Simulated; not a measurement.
**interstitial Li in Si: molecular dynamics**

Aim: see whether the interstitial stays in its void or moves on. The start is relaxed first. Runs: 200 steps of 1.5 fs under a Langevin thermostat at 900 K; 120 steps of 1 fs under a Nosé-Hoover thermostat at 1260 K. The host cell (diamond) has 16 atoms; the extra atom is the last.

All numbers below are computed with an electronic-structure code (DFT PBEsol, plane waves, PAW, scalar-relativistic, collinear spin).

## (1) Starting point

The cell holds 17 atoms (LiSi16): a = 7.679 Å, b = 7.679 Å, c = 7.679 Å, α = 60.00°, β = 60.00°, γ = 60.00°.

Coordinates:

```
CELL_PARAMETERS angstrom
0.00000 5.43000 5.43000
5.43000 0.00000 5.43000
5.43000 5.43000 0.00000
ATOMIC_POSITIONS crystal
Si 0.00000 0.00000 0.00000
Si 0.12500 0.12500 0.12500
Si 0.00000 0.00000 0.50000
Si 0.12500 0.12500 0.62500
Si 0.00000 0.50000 0.00000
Si 0.12500 0.62500 0.12500
Si 0.00000 0.50000 0.50000
Si 0.12500 0.62500 0.62500
Si 0.50000 0.00000 0.00000
Si 0.62500 0.12500 0.12500
Si 0.50000 0.00000 0.50000
Si 0.62500 0.12500 0.62500
Si 0.50000 0.50000 0.00000
Si 0.62500 0.62500 0.12500
Si 0.50000 0.50000 0.50000
Si 0.62500 0.62500 0.62500
Li 0.36620 0.37747 0.38555
```

## (2) Relaxing the start

Contents of input.yaml:

```yaml
accuracy: low
crystal:
  lattice:
    - [0.0, 5.43, 5.43]
    - [5.43, 0.0, 5.43]
    - [5.43, 5.43, 0.0]
  atoms:
    - { symbol: Si, position: [0.0, 0.0, 0.0] }
    - { symbol: Si, position: [0.125, 0.125, 0.125] }
    - { symbol: Si, position: [0.0, 0.0, 0.5] }
    - { symbol: Si, position: [0.125, 0.125, 0.625] }
    - { symbol: Si, position: [0.0, 0.5, 0.0] }
    - { symbol: Si, position: [0.125, 0.625, 0.125] }
    - { symbol: Si, position: [0.0, 0.5, 0.5] }
    - { symbol: Si, position: [0.125, 0.625, 0.625] }
    - { symbol: Si, position: [0.5, 0.0, 0.0] }
    - { symbol: Si, position: [0.625, 0.125, 0.125] }
    - { symbol: Si, position: [0.5, 0.0, 0.5] }
    - { symbol: Si, position: [0.625, 0.125, 0.625] }
    - { symbol: Si, position: [0.5, 0.5, 0.0] }
    - { symbol: Si, position: [0.625, 0.625, 0.125] }
    - { symbol: Si, position: [0.5, 0.5, 0.5] }
    - { symbol: Si, position: [0.625, 0.625, 0.625] }
    - { symbol: Li, position: [0.3661988, 0.3774692, 0.3855525], spin: 1.0 }
magnetization:
  spin_polarized: true
basis:
  ecutwfc: 420.0
kpoints:
  mp_grid: { grid: [2, 2, 2] }
hamiltonian:
  xc: pbesol
  pseudopotentials: { kind: paw, paw: { folder: soft_1 } }
scf:
  occupations: { method: fermi_dirac, width: 0.05 }
  lower_state_search: "off"
relax:
  f_tol: 0.08
  max_steps: 25
  adjacent_minimum: "off"
```

Started as:

```bash
$ dft run input.yaml --threads 1 --pin off --max-ram 3072MiB --backend cpu --events-out ev --progress --plain --runs-dir out
```

Output (excerpt; [...] marks lines left out):

```text
Warning: <dir> the record states the generating functional pbe (its physics header spells it `PBE`), which answers neither for hamiltonian.xc's functional nor for the pbesol family's — results may be inconsistent (PPs are generated against a specific XC)
[...]
Warning: RAYON_NUM_THREADS=1 ignored (pool sized by the plan → 1); use --threads N
[...]
Pseudopotentials: kind: paw
Pseudopotential: Si, paw, valence charge 4, recommended cutoff 420 eV (normal), <dir>
Pseudopotential: Li, paw, valence charge 3, recommended cutoff 420 eV (normal), <dir>
Functional definition: PBEsol
[...]
Crystal: 17 atoms, lattice volume = 320.206 Å³
Basis set: ecut = 420 eV, 6231 PW (Γ), exchange–correlation on 108×108×108 points (8 copies of the dense FFT grid, shifted against one another)
Bands: 51, of which v1, the nominal top of the filled ones, is band 34 counted from 1 (33 counted from 0)
Symmetry: 1 space group operations
Space group: P1 (ITA 1), of the structure as read, at distance tolerance 6.8e-5 Å
[...]
spin-set hold released at iteration 7 (site moments contracting): the magnetisation degrees of freedom join the quasi-Newton model from the next iteration; the mixer history was flushed
[...]
WARN: the starting moments were not kept: the SCF closed with an absolute magnetisation of 1.5e-3 μB, where they sum to 1 μB in size (1 site). That is at most 0.1 of that sum. Measured as dr2_m measures the in/out step, that magnetisation stands 3.0e-8 eV from none, at or under the [...]
relax step   1: F+E_penalty+E_count = -10145.13399582 eV  Δ(F+E_penalty+E_count) = +0.000e0 eV  max|allowed force component| = 7.070e-1 eV/Å  Δτ_max = 0.0000 Å  (11 SCF iters, dr2 threshold 1.00e-4 eV, accepted)
[...]
Starting moments: Σ|m| = 1 μB on 1 of 17 sites; this step starts from the density that it was given
[...]
SCF iter   1: F=—  HF=-10145.247547 eV  |F-HF|=—  |Δ(HF+E_count)|=         —  Δρ=2.09e-3 (↑1.97e-3 ↓2.09e-3)  dr2=4.70e-2  dr2_m=8.24e-3  M=0.001 μB ∫|m|=0.010 μB  β_m=0.30  ethr=6.24e-5  ⟨swp⟩=2.2  Hψ=2649  notcnv=0  defer=112
[...]
spin=Collinear: Resta preconditioning applied to the charge; magnetization (m = ρ↑ − ρ↓) channel mixes plain (no charge-response kernel on spin).
```

## (3) More of the same log: start relaxed

The log, continued:

```text
SCF iter   2: F=—  HF=-10145.254893 eV  |F-HF|=—  |Δ(HF+E_count)|=   7.35e-3  Δρ=1.50e-3 (↑1.41e-3 ↓1.50e-3)  dr2=1.67e-2  dr2_m=4.61e-3  M=0.001 μB ∫|m|=0.007 μB  β_m=0.57  ethr=6.24e-5  ⟨swp⟩=2.0  Hψ=720  notcnv=0  defer=112
SCF iter   3: F=—  HF=-10145.264549 eV  |F-HF|=—  |Δ(HF+E_count)|=   9.66e-3  Δρ=3.03e-4 (↑2.92e-4 ↓3.03e-4)  dr2=2.36e-4  dr2_m=2.17e-4  M=0.000 μB ∫|m|=0.002 μB  β_m=0.75  ethr=2.50e-5  ⟨swp⟩=2.2  Hψ=1233  notcnv=0  defer=112
SCF iter   4: F=—  HF=-10145.264899 eV  |F-HF|=—  |Δ(HF+E_count)|=   3.50e-4  Δρ=2.71e-5 (↑2.71e-5 ↓2.65e-5)  dr2=1.41e-5  dr2_m=4.45e-7  M=0.000 μB ∫|m|=0.000 μB  β_m=0.78  ethr=3.52e-7  ⟨swp⟩=2.0  Hψ=1257  notcnv=0  defer=112
iter 5 did not close the SCF: its close was put off for a magnetic moment that had not settled (scf_convergence_deferred on its scf_iter line)
SCF iter   5: F=-10145.264901 eV  HF=-10145.264900 eV  |F-HF|=8.04e-7  |Δ(HF+E_count)|=   1.08e-6  Δρ=9.99e-6 (↑9.71e-6 ↓9.99e-6)  dr2=1.45e-6  dr2_m=8.45e-8  M=0.000 μB ∫|m|=0.000 μB  β_m=0.89  ethr=2.10e-8  ⟨swp⟩=3.5  Hψ=1932  notcnv=0
SCF iter   6: F=-10145.264901 eV  HF=-10145.264901 eV  |F-HF|=1.97e-8  |Δ(HF+E_count)|=   9.93e-7  Δρ=1.91e-6 (↑1.89e-6 ↓1.91e-6)  dr2=8.47e-8  dr2_m=9.25e-10  M=0.000 μB ∫|m|=0.000 μB  ethr=2.16e-9  ⟨swp⟩=1.0  Hψ=2147  notcnv=0
the starting moments were not kept: the SCF closed with an absolute magnetisation of 2.0e-5 μB, where they sum to 1 μB in size (1 site). That is at most 0.1 of that sum. Measured as dr2_m measures the in/out step, that magnetisation stands 6.3e-12 eV from none, at or under the dr2_threshold of 3.1e-5 eV: it is no larger than a step whose dr2_m would equal this threshold.
SCF 2 converged in 6 iterations: F = -10145.264901 eV  dr2 = 8.47e-8
relax step   2: F+E_penalty+E_count = -10145.26490133 eV  Δ(F+E_penalty+E_count) = -1.309e-1 eV  max|allowed force component| = 1.727e-1 eV/Å  Δτ_max = 0.0472 Å  (6 SCF iters, dr2 threshold 3.12e-5 eV, accepted)
SCF iter   1: F=—  HF=-10145.234616 eV  |F-HF|=—  |Δ(HF+E_count)|=         —  Δρ=2.16e-3 (↑2.00e-3 ↓2.16e-3)  dr2=7.83e-3  dr2_m=1.20e-2  M=-0.000 μB ∫|m|=0.011 μB  β_m=0.30  ethr=1.45e-4  ⟨swp⟩=3.9  Hψ=2040  notcnv=0  defer=112
preconditioner: auto → Resta (q_TF=auto, 2.102 Å⁻¹)  ε∞=5.4  [insulator: Δε(μ)=0.206 eV  Ē_g=7.991 eV  σ=0.050 eV  W_gap=0.65  n_scr=58 (ndim 8)  ℏωp=16.7 eV  f_vac=0.000  D(μ)=4.07/eV (n_scr^D=14)  ε∞_Penn≈5.4]
spin=Collinear: Resta preconditioning applied to the charge; magnetization (m = ρ↑ − ρ↓) channel mixes plain (no charge-response kernel on spin).
SCF iter   2: F=—  HF=-10145.255457 eV  |F-HF|=—  |Δ(HF+E_count)|=   2.08e-2  Δρ=1.60e-3 (↑1.50e-3 ↓1.60e-3)  dr2=2.98e-3  dr2_m=6.77e-3  M=-0.000 μB ∫|m|=0.008 μB  β_m=0.65  ethr=1.17e-5  ⟨swp⟩=2.0  Hψ=960  notcnv=0  defer=112
SCF iter   3: F=—  HF=-10145.275592 eV  |F-HF|=—  |Δ(HF+E_count)|=   2.01e-2  Δρ=1.29e-4 (↑1.29e-4 ↓1.29e-4)  dr2=2.87e-5  dr2_m=4.58e-5  M=0.000 μB ∫|m|=0.001 μB  β_m=0.76  ethr=4.45e-6  ⟨swp⟩=2.1  Hψ=1237  notcnv=0  defer=112
SCF iter   4: F=—  HF=-10145.275591 eV  |F-HF|=—  |Δ(HF+E_count)|=   9.46e-7  Δρ=1.00e-5 (↑1.00e-5 ↓9.35e-6)  dr2=7.74e-7  dr2_m=1.47e-7  M=0.000 μB ∫|m|=0.000 μB  β_m=0.82  ethr=4.28e-8  ⟨swp⟩=2.0  Hψ=1256  notcnv=0  defer=112
iter 5 did not close the SCF: its close was put off for a magnetic moment that had not settled (scf_convergence_deferred on its scf_iter line)
SCF iter   5: F=-10145.275592 eV  HF=-10145.275592 eV  |F-HF|=6.28e-8  |Δ(HF+E_count)|=   5.41e-7  Δρ=3.07e-6 (↑2.75e-6 ↓3.07e-6)  dr2=7.97e-8  dr2_m=1.19e-8  M=0.000 μB ∫|m|=0.000 μB  β_m=0.91  ethr=1.49e-10  ⟨swp⟩=4.0  Hψ=2444  notcnv=0
SCF iter   6: F=-10145.275592 eV  HF=-10145.275592 eV  |F-HF|=1.29e-9  |Δ(HF+E_count)|=   7.30e-8  Δρ=6.28e-7 (↑6.21e-7 ↓6.28e-7)  dr2=9.01e-9  dr2_m=1.42e-11  M=0.000 μB ∫|m|=0.000 μB  ethr=1.19e-10  ⟨swp⟩=2.1  Hψ=2185  notcnv=0
the starting moments were not kept: the SCF closed with an absolute magnetisation of 8.9e-6 μB, where they sum to 1 μB in size (1 site). That is at most 0.1 of that sum. Measured as dr2_m measures the in/out step, that magnetisation stands 1.8e-12 eV from none, at or under the dr2_threshold of 1.0e-7 eV: it is no larger than a step whose dr2_m would equal this threshold.
SCF 3 converged in 6 iterations: F = -10145.275592 eV  dr2 = 9.01e-9
relax step   3: F+E_penalty+E_count = -10145.27559182 eV  Δ(F+E_penalty+E_count) = -1.069e-2 eV  max|allowed force component| = 4.202e-2 eV/Å  Δτ_max = 0.0294 Å  (6 SCF iters, accepted)
SCF converged after 6 iterations
Magnetization: 0.0000 μB (33.5000 up, 33.5000 down)
Absolute magnetization: 0.0000 μB (∫|ρ↑−ρ↓|, with the PAW one-centre terms)
Spin contamination: 0.0000 ħ² per cell (⟨S²⟩ above its minimum at these occupations)
Per-site moments (μB) at R_I (Å): [(-3.8727448706017225e-8, 0.960967605268344), (1.939100042655092e-8, 0.9609621408912554), (6.492882904725434e-8, 0.9609817384056246), (-9.111379780350829e-8, 0.9684553125693507), (2.19886663672014e-8, 0.9609758830453606), (9.221673386310311e-12, 0.9685870460345372), (1.5876734985170807e-7, 0.9475815754470889), (-2.0686224230426736e-7, 0.9683699656785903), (-7.16773393254746e-8, 0.9609621408912554), (1.9527100772827006e-7, 0.9687426882184795), (-5.161378243893435e-8, 0.9480518549804028), (-3.911700477421883e-8, 0.968498399055483), (-1.8646419834395393e-7, 0.9483403726576553), (6.157281656649917e-8, 0.9686357864435537), (9.589303247911461e-8, 0.9477798265126843), (-6.391552702388843e-8, 0.9475815754470889), (9.848375689183777e-8, 0.9879011250813376)]
Free energy (F): -10145.275592 eV
Harris-Foulkes:  -10145.275592 eV  (|F-HF|=1.29e-9)
Internal energy: -10145.243148 eV  (E = F + TS)
E sigma→0 (E₀):  -10145.259370 eV
Entropy (-TS):   -0.032443 eV (-1.908 meV/atom)
Fermi energy:    6.951452 eV
--- Per-component energies (eV) ---
  E_band       = 8.978635
  E_kinetic    = 674.452826
  E_local      = -512.849454  (includes V_loc(G=0)·N_el)
  E_nonlocal   = 347.159820
  E_hartree    = 161.459828
  E_xc         = -905.508709
  E_vxc        = -779.216907  (∫ρ·V_xc dr)
  E_paw        = -7987.995428  (= ΣΔE_a)
  E_vpaw       = -43.488219  (= ΣTr[D̂ρ^β])
  E_aug_tail   = 0.000855  (compensation charges beyond the density's cutoff)
  E_ewald      = -1922.467858
  E_core_change = 0.504971  (= ΣΔE_core)
  E_smearing   = -0.032443  (= −TS)
  E_closure    = 0.000000  (closes the sum)
  Σ components = -10145.275592   (vs F -10145.275592, Δ=0.00e0)
--- Forces (eV/Å), atoms counted from 1 ---
  atom   1  Si    -0.01280212    -0.01431561    -0.01683819
  atom   2  Si     0.00059582    -0.00018528    -0.00021425
  atom   3  Si     0.01596261     0.01498125    -0.01508901
  atom   4  Si     0.00357145    -0.00232503     0.01328055
  atom   5  Si     0.01752472    -0.01411079     0.01387855
  atom   6  Si     0.00366108     0.00729356    -0.00357552
  atom   7  Si    -0.00491570     0.02508222     0.01441309
  atom   8  Si    -0.01807140    -0.00086525    -0.00203298
  atom   9  Si    -0.01238150     0.01628780     0.01365989
  atom  10  Si    -0.00091908     0.00079404    -0.00053093
  atom  11  Si     0.02777970    -0.00967329     0.00352091
  atom  12  Si     0.00198071    -0.00994724     0.00101090
  atom  13  Si     0.01676101     0.00311488    -0.00883617
  atom  14  Si     0.00206861     0.00225114    -0.00395007
  atom  15  Si    -0.00147278    -0.01711513    -0.02732651
  atom  16  Si     0.00266253    -0.00029621    -0.00112987
  atom  17  Li    -0.04202154    -0.00097369     0.01976777
  max |Σ_I F_I| component: 1.59e-5 eV/Å
--- Relaxed structure (3 steps of the walk, 3 accepted, 0 SCFs on fresh bases) ---
  F+E_penalty+E_count = -10145.27559182 eV   max|allowed force component| = 4.202e-2 eV/Å
  atoms:
    - { symbol: Si, position: [0.0009313273942917488, 0.0011825310713038711, 0.0013130123901870755] }
    - { symbol: Si, position: [0.12504003775433314, 0.12499436238824331, 0.12494092420761235] }
    - { symbol: Si, position: [0.0010423629936975225, 0.0013019452830545413, 0.49649491368043885] }
    - { symbol: Si, position: [0.12282598801970963, 0.12349641875014768, 0.6269131480062985] }
    - { symbol: Si, position: [0.0009853111830329664, 0.4965460095829563, 0.001368440848005914] }
    - { symbol: Si, position: [0.12268582977806913, 0.6267298364351701, 0.12393877590974828] }
    - { symbol: Si, position: [-0.009874704852725485, 0.5032716523530699, 0.5034018353641269] }
    - { symbol: Si, position: [0.12290355474712616, 0.6269404833621144, 0.6270016366599289] }
    - { symbol: Si, position: [0.49658643459315654, 0.0011400391741207827, 0.0012710817488327253] }
    - { symbol: Si, position: [0.6264110067459148, 0.12325527820490251, 0.12384856582291487] }
    - { symbol: Si, position: [0.5025889800925887, -0.008134299384381954, 0.5029064033600691] }
    - { symbol: Si, position: [0.626623948992084, 0.12347299565946196, 0.626851951989589] }
    - { symbol: Si, position: [0.5021743696063682, 0.5023491746420451, -0.006756877416375429] }
    - { symbol: Si, position: [0.6265061875766186, 0.626665908132867, 0.12391913866274551] }
    - { symbol: Si, position: [0.5029361487810631, 0.5030590456065647, 0.503205083274995] }
    - { symbol: Si, position: [0.6237544041468108, 0.6253144248343152, 0.6265777413405059] }
    - { symbol: Li, position: [0.37207761244786103, 0.3758833939040452, 0.37835672415037735] }
```

Run time: 43 s. Hardware: 1 thread of Arm Neoverse V1, shared host; peak memory 0.65 GiB.

Relaxation path:

```
step  energy from step 1 (eV/cell)  largest force component (eV/Å)
   1                        0.0000                          0.7070
   2                       -0.1309                          0.1727
   3                       -0.1416                          0.0420
```

Step 1 is the start.

Largest move: Si7, 0.06 Å.

## (4) Run 1

200 steps of 1.5 fs under a Langevin thermostat at 900 K, from the relaxed start.

Contents of input.yaml:

```yaml
accuracy: low
crystal:
  lattice:
    - [0.0, 5.43, 5.43]
    - [5.43, 0.0, 5.43]
    - [5.43, 5.43, 0.0]
  atoms:
    - { symbol: Si, position: [0.00093133, 0.00118253, 0.00131301] }
    - { symbol: Si, position: [0.12504004, 0.12499436, 0.12494092] }
    - { symbol: Si, position: [0.00104236, 0.00130195, 0.49649491] }
    - { symbol: Si, position: [0.12282599, 0.12349642, 0.62691315] }
    - { symbol: Si, position: [0.00098531, 0.49654601, 0.00136844] }
    - { symbol: Si, position: [0.12268583, 0.62672984, 0.12393878] }
    - { symbol: Si, position: [-0.0098747, 0.50327165, 0.50340184] }
    - { symbol: Si, position: [0.12290355, 0.62694048, 0.62700164] }
    - { symbol: Si, position: [0.49658643, 0.00114004, 0.00127108] }
    - { symbol: Si, position: [0.62641101, 0.12325528, 0.12384857] }
    - { symbol: Si, position: [0.50258898, -0.0081343, 0.5029064] }
    - { symbol: Si, position: [0.62662395, 0.123473, 0.62685195] }
    - { symbol: Si, position: [0.50217437, 0.50234917, -0.00675688] }
    - { symbol: Si, position: [0.62650619, 0.62666591, 0.12391914] }
    - { symbol: Si, position: [0.50293615, 0.50305905, 0.50320508] }
    - { symbol: Si, position: [0.6237544, 0.62531442, 0.62657774] }
    - { symbol: Li, position: [0.37207761, 0.37588339, 0.37835672] }
magnetization:
  spin_polarized: true
basis:
  ecutwfc: 420.0
kpoints:
  mp_grid: { grid: [2, 2, 2] }
hamiltonian:
  xc: pbesol
  pseudopotentials: { kind: paw, paw: { folder: soft_1 } }
scf:
  occupations: { method: fermi_dirac, width: 0.05 }
  lower_state_search: "off"
md:
  timestep: 1.5
  n_steps: 200
  ensemble: nvt_langevin
  temperature: 900.0
  initial_velocities: maxwell_boltzmann
  seed: 807447
  friction: 0.05
```

Started as:

```bash
$ dft run input.yaml --threads 1 --pin off --max-ram 3072MiB --backend cpu --events-out ev --progress --plain --runs-dir out
```

Output (excerpt; [...] marks lines left out):

```text
Warning: md: disabling space-group detection — thermal motion breaks the input geometry's symmetry, so no spatial operation reduces the k-mesh or symmetrises the density; time reversal is kept, so that k and −k are solved as one point where they differ and the mesh holds both, and exact [...]
Warning: <dir> the record states the generating functional pbe (its physics header spells it `PBE`), which answers neither for hamiltonian.xc's functional nor for the pbesol family's — results may be inconsistent (PPs are generated against a specific XC)
[...]
Warning: RAYON_NUM_THREADS=1 ignored (pool sized by the plan → 1); use --threads N
[...]
[... 1 set-up line as earlier in the session ...]
[...]
spin=Collinear: Resta preconditioning applied to the charge; magnetization (m = ρ↑ − ρ↓) channel mixes plain (no charge-response kernel on spin).
[...]
spin=Collinear: Kerker preconditioning applied to the charge; magnetization (m = ρ↑ − ρ↓) channel mixes plain (no charge-response kernel on spin).
[...]
md step     0: t =     0.00 fs  T =   847.1 K  F+E_penalty+E_count = -10145.27559182 eV  E_kin = 1.861344 eV  (11 SCF iters)
[...]
md step     3: t =     4.50 fs  T =   785.2 K  F+E_penalty+E_count = -10145.13844129 eV  E_kin = 1.725310 eV  (6 SCF iters)
md step     4: t =     6.00 fs  T =   682.4 K  F+E_penalty+E_count = -10145.05405949 eV  E_kin = 1.499416 eV  (6 SCF iters)
```

## (5) The output, continued: dynamics from the start

The log, continued (excerpt; [...] marks lines left out):

```text
md step     5: t =     7.50 fs  T =   629.7 K  F+E_penalty+E_count = -10144.96754204 eV  E_kin = 1.383813 eV  (6 SCF iters)
[...]
md step    24: t =    36.00 fs  T =   907.3 K  F+E_penalty+E_count = -10144.28290098 eV  E_kin = 1.993805 eV  (6 SCF iters)
[...]
md step    43: t =    64.50 fs  T =   962.3 K  F+E_penalty+E_count = -10142.86446318 eV  E_kin = 2.114648 eV  (6 SCF iters)
[...]
  atom   3  Si     0.42336885     1.14823759     0.13458135
  atom   4  Si    -1.18103455     0.40245643     0.75497056
  atom   5  Si    -0.47877830     0.20447835     1.96943091
  atom   6  Si    -1.81221029     0.77535809    -1.39732711
  atom   7  Si    -0.92348795    -0.42455461    -0.03502461
  atom   8  Si     1.05970031     1.02413952     0.04157235
[...]
--- MD trajectory: 200 steps, t = 0.0 → 300.0 fs ---
  final state: T = 792.4 K   F+E_penalty+E_count = -10142.86486782 eV   E_kin = 1.741166 eV
```

It took 21 min on 1 thread of Arm Neoverse V1, shared host; peak memory 0.62 GiB.

## (6) The trajectory

The trajectory, every 15 steps (energies from step 0); msd is the mean square displacement from the start, the centre of mass held:

```
time (fs)  T (K)  potential energy change (meV/atom)  msd Li (Å²)  msd Si (Å²)
      0.0    847                                 0.0        0.000        0.000
     22.5    704                                58.4        0.017        0.014
     45.0    687                                92.2        0.024        0.022
     67.5    741                               139.5        0.106        0.050
     90.0   1047                               109.5        0.013        0.079
    112.5    642                               142.6        0.092        0.094
    135.0    907                                83.7        0.173        0.083
    157.5    842                               105.3        0.191        0.072
    180.0   1157                               116.5        0.102        0.065
    202.5    753                                95.7        0.163        0.075
    225.0    766                               125.7        0.080        0.092
    247.5    701                               112.9        0.105        0.105
    270.0   1049                               133.8        0.130        0.101
    292.5    718                               130.7        0.139        0.106
    300.0    792                               141.8        0.106        0.104
```

time (fs), T (K) and a bar:
```
      0.0        847 ############
     13.5        675 ####
     25.5        595 
     39.0        964 #################
     52.5        792 #########
     64.5        962 #################
     78.0       1129 #########################
     91.5       1021 ####################
    105.0        759 ########
    117.0        628 ##
    130.5        657 ###
    144.0        735 #######
    156.0        904 ##############
    169.5        613 #
    183.0       1238 ##############################
    195.0        803 ##########
    208.5        764 ########
    222.0        943 ################
    235.5        762 ########
    247.5        701 #####
    261.0        936 ################
    274.5       1029 ####################
    286.5        889 ##############
    300.0        792 #########
```

Pair distribution over the second half of the run:

```
r (Å)  g Si–Si  g Si–Li
 0.68     0.00     0.00
 0.84     0.00     0.00
 1.00     0.00     0.00
 1.16     0.00     0.00
 1.32     0.00     0.00
 1.48     0.00     0.00
 1.64     0.00     0.00
 1.80     0.00     0.00
 1.96     0.01     0.00
 2.12     0.34     0.13
 2.28     3.50     2.84
 2.44     3.14     4.08
 2.60     0.54     3.85
 2.76     0.05     1.56
 2.92     0.00     0.94
 3.08     0.00     1.00
```

First peaks of g(r) (not always the tallest), and, where a minimum follows, the mean number of second-named atoms round a first-named one up to the next minimum:

```
 pair  peak (Å)  height  minimum (Å)  neighbours
Si–Si      2.36     4.3            -           -
Si–Li      2.36     4.2            -           -
```

(Continued in part 2 of 3.)
